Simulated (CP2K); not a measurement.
**CH3AlF2 (SMILES [CH3][Al]([F])[F]): PM6**

Aim: the vertical ionisation energy of CH3AlF2 at PM6, from 2 runs. 

Program for the calculation: CP2K 2026.2.

2 further runs of the same task are left out: 1 that didn't finish, 1 set aside as unsound or not needed.

## Step 1: The system as given

CH3AlF2: 7 atoms, total charge 0, spin state singlet. As SMILES, `[CH3][Al]([F])[F]`. Geometry: relaxed at PBE0-D4/def2-TZVP.

Bond lengths: C1–Al2 1.926 Å, Al2–F3 1.644 Å, Al2–F4 1.644 Å, C1–H5 1.091 Å, C1–H6 1.093 Å, C1–H7 1.093 Å. Angles: C1–Al2–F3 121.5°, C1–Al2–F4 122.4°, F3–Al2–F4 116.1°, Al2–C1–H5 111.8°, Al2–C1–H6 110.6°, Al2–C1–H7 110.6°, H5–C1–H6 108.4°, H5–C1–H7 108.4°, H6–C1–H7 106.8°.

## Step 2: The energy at PM6

Contents of calc.inp:

```
&GLOBAL
 PROJECT calc
 RUN_TYPE ENERGY
 PRINT_LEVEL MEDIUM
&END GLOBAL
&FORCE_EVAL
 METHOD QUICKSTEP
 &DFT
  CHARGE 0
  MULTIPLICITY 1
  &QS
   METHOD PM6
   EPS_DEFAULT 1.0E-10
   &SE
    &COULOMB
     CUTOFF [angstrom] 50
     RC_RANGE [angstrom] 0
    &END COULOMB
    &EXCHANGE
     CUTOFF [angstrom] 50
     RC_RANGE [angstrom] 0
    &END EXCHANGE
   &END SE
  &END QS
  &POISSON
   PERIODIC NONE
   POISSON_SOLVER ANALYTIC
  &END POISSON
  &SCF
   SCF_GUESS ATOMIC
   EPS_SCF 1.0E-07
   MAX_SCF 80
   ADDED_MOS 2
   &DIAGONALIZATION
    ALGORITHM STANDARD
   &END DIAGONALIZATION
   &MIXING
    METHOD DIRECT_P_MIXING
    ALPHA 0.4
   &END MIXING
  &END SCF
  &PRINT
   &MOMENTS
    PERIODIC F
    REFERENCE COM
    MAX_MOMENT 1
   &END MOMENTS
   &MO ON
    ENERGIES T
    OCCUPATION_NUMBERS T
    NDIGITS 6
    &EACH
     QS_SCF 0
    &END EACH
    ADD_LAST NUMERIC
   &END MO
   &HIRSHFELD OFF
   &END HIRSHFELD
  &END PRINT
 &END DFT
 &SUBSYS
  &CELL
   ABC [angstrom] 12.6 13.7 12.3
   PERIODIC NONE
  &END CELL
  &COORD
   C     -0.253600     0.825900    -0.238700
   Al     0.293100    -0.956200     0.245500
   F      1.513200    -1.219500     1.315500
   F     -0.423400    -2.297600    -0.378600
   H     -1.075800     0.816000    -0.956100
   H     -0.573400     1.384500     0.645100
   H      0.581100     1.378900    -0.678200
  &END COORD
  &TOPOLOGY
   &CENTER_COORDINATES
   &END CENTER_COORDINATES
  &END TOPOLOGY
 &END SUBSYS
&END FORCE_EVAL
```

On the command line:

```sh
$ OMP_NUM_THREADS=1 cp2k.psmp -i calc.inp > calc.out 2>&1
```

Standard output:

```text
CP2K| version string:                                       CP2K version 2026.2
[...]
 GLOBAL| Method name                                                        CP2K
[...]
 GLOBAL| Run type                                                         ENERGY
[...]
                             - Atoms:                                          7
[...]
                             - Spherical basis functions:                     24
[...]
 Number of electrons:                                                         24
[...]
     1 P_Mix/Diag. 0.40E+00    0.0     0.69211741       -38.1232869254 -3.81E+01
[...]
    18 DIIS/Diag.  0.48E-07    0.0     0.00000004       -42.6875056282 -9.24E-14
  *** SCF run converged in    18 steps ***
  Core-core repulsion energy [eV]:                           1178.78723998912778
  Core Hamiltonian energy [eV]:                             -1980.02470616110554
  Two-electron integral energy [eV]:                         -720.69727071058685
  Electronic energy [eV]:                                   -2340.37334151639880
  Total energy [eV]:                                        -1161.58610152727101
  Atomic reference energy [eV]:                              1152.59351542780132
  Heat of formation [kcal/mol]:                              -207.37397830949510
[...]
 SE_DIPOLE| Moment [Debye]          0.72619130      -2.40552399       0.64409351
 SE_DIPOLE| Derivative [a.u.]       0.00000000       0.00000000       0.00000000
 ENERGY| Total FORCE_EVAL ( QS ) energy [hartree]            -42.687505628178450
[...]
```

It took 0.22 s on 1 thread of Arm Neoverse V2, shared host.

## Step 3: The doublet cation

Contents of molecule.inp:

```
&GLOBAL
  PROJECT_NAME molecule
  RUN_TYPE ENERGY
  PRINT_LEVEL MEDIUM
&END GLOBAL
&FORCE_EVAL
  METHOD QUICKSTEP
  &DFT
    CHARGE 1
    MULTIPLICITY 2
    UKS T
    &QS
      METHOD PM6
      EPS_DEFAULT 1.0E-10
      &SE
        &COULOMB
          CUTOFF [angstrom] 50
          RC_RANGE [angstrom] 0
        &END COULOMB
        &EXCHANGE
          CUTOFF [angstrom] 50
          RC_RANGE [angstrom] 0
        &END EXCHANGE
      &END SE
    &END QS
    &POISSON
      PERIODIC NONE
      POISSON_SOLVER ANALYTIC
    &END POISSON
    &SCF
      SCF_GUESS ATOMIC
      EPS_SCF 1.0E-07
      MAX_SCF 40
      &OT
        MINIMIZER CG
        PRECONDITIONER FULL_SINGLE_INVERSE
      &END OT
      &OUTER_SCF
        EPS_SCF 1.0E-07
        MAX_SCF 10
      &END OUTER_SCF
    &END SCF
    &PRINT
      &MOMENTS
        PERIODIC F
        REFERENCE COM
        MAX_MOMENT 1
      &END MOMENTS
      &MO_CUBES
        NLUMO 3
        NHOMO -1
        WRITE_CUBE F
      &END MO_CUBES
      &HIRSHFELD OFF
      &END HIRSHFELD
    &END PRINT
  &END DFT
  &SUBSYS
    &CELL
      ABC 12.6 13.7 12.3
      PERIODIC NONE
    &END CELL
    &COORD
      C     -0.253600     0.825900    -0.238700
      Al     0.293100    -0.956200     0.245500
      F      1.513200    -1.219500     1.315500
      F     -0.423400    -2.297600    -0.378600
      H     -1.075800     0.816000    -0.956100
      H     -0.573400     1.384500     0.645100
      H      0.581100     1.378900    -0.678200
    &END COORD
    &TOPOLOGY
      &CENTER_COORDINATES
      &END CENTER_COORDINATES
    &END TOPOLOGY
  &END SUBSYS
&END FORCE_EVAL
```

On the command line:

```sh
$ OMP_NUM_THREADS=1 cp2k.psmp -i molecule.inp -o molecule.out
```

Standard output:

```text
CP2K| version string:                                       CP2K version 2026.2
[...]
 GLOBAL| Method name                                                        CP2K
[...]
 GLOBAL| Run type                                                         ENERGY
[...]
                             - Atoms:                                          7
[...]
                             - Spherical basis functions:                     24
[...]
 Number of electrons:                                                         12
[...]
     1 OT CG       0.80E-01    0.0     0.20649677       -38.2859860150 -3.83E+01
[...]
    10 OT CG       0.72E+00    0.0     0.00000009       -42.2582327134 -7.38E-12
  *** SCF run converged in    10 steps ***
  Core-core repulsion energy [eV]:                           1178.78723998912778
  Core Hamiltonian energy [eV]:                             -1937.15268440724503
  Two-electron integral energy [eV]:                         -783.07909409331705
  Electronic energy [eV]:                                   -2328.69223145390333
  Total energy [eV]:                                        -1149.90499146477578
  Atomic reference energy [eV]:                              1152.59351542780132
  Heat of formation [kcal/mol]:                                61.99884035871262
[...]
 SE_DIPOLE| Moment [Debye]          2.22983923      -7.27954787       1.97592213
 SE_DIPOLE| Derivative [a.u.]       0.00000000       0.00000000       0.00000000
 *** WARNING in qs_scf_post_se.F:140 :: Printing of MO cube files not ***
 *** implemented for Semi-Empirical method.                           ***
 ENERGY| Total FORCE_EVAL ( QS ) energy [hartree]            -42.258232713428072
[...]
```

It took 0.88 s on 1 thread of Arm Neoverse V2, shared host.

## Step 4: What came out

At PM6:

```
                                          quantity            value
                     singlet CH3AlF2: total energy     -42.68751 Eh
                    singlet CH3AlF2: dipole moment           2.59 D
                      singlet CH3AlF2: HOMO energy        -12.04 eV
                      singlet CH3AlF2: LUMO energy          1.78 eV
                    singlet CH3AlF2: HOMO–LUMO gap         13.82 eV
                singlet CH3AlF2: heat of formation  -207.4 kcal/mol
                      doublet cation: total energy     -42.25823 Eh
                 doublet cation: heat of formation    62.0 kcal/mol
vertical ionisation energy (to the doublet cation)        11.681 eV
```

The vertical ionisation energy comes to 11.68 eV (1127 kJ/mol).
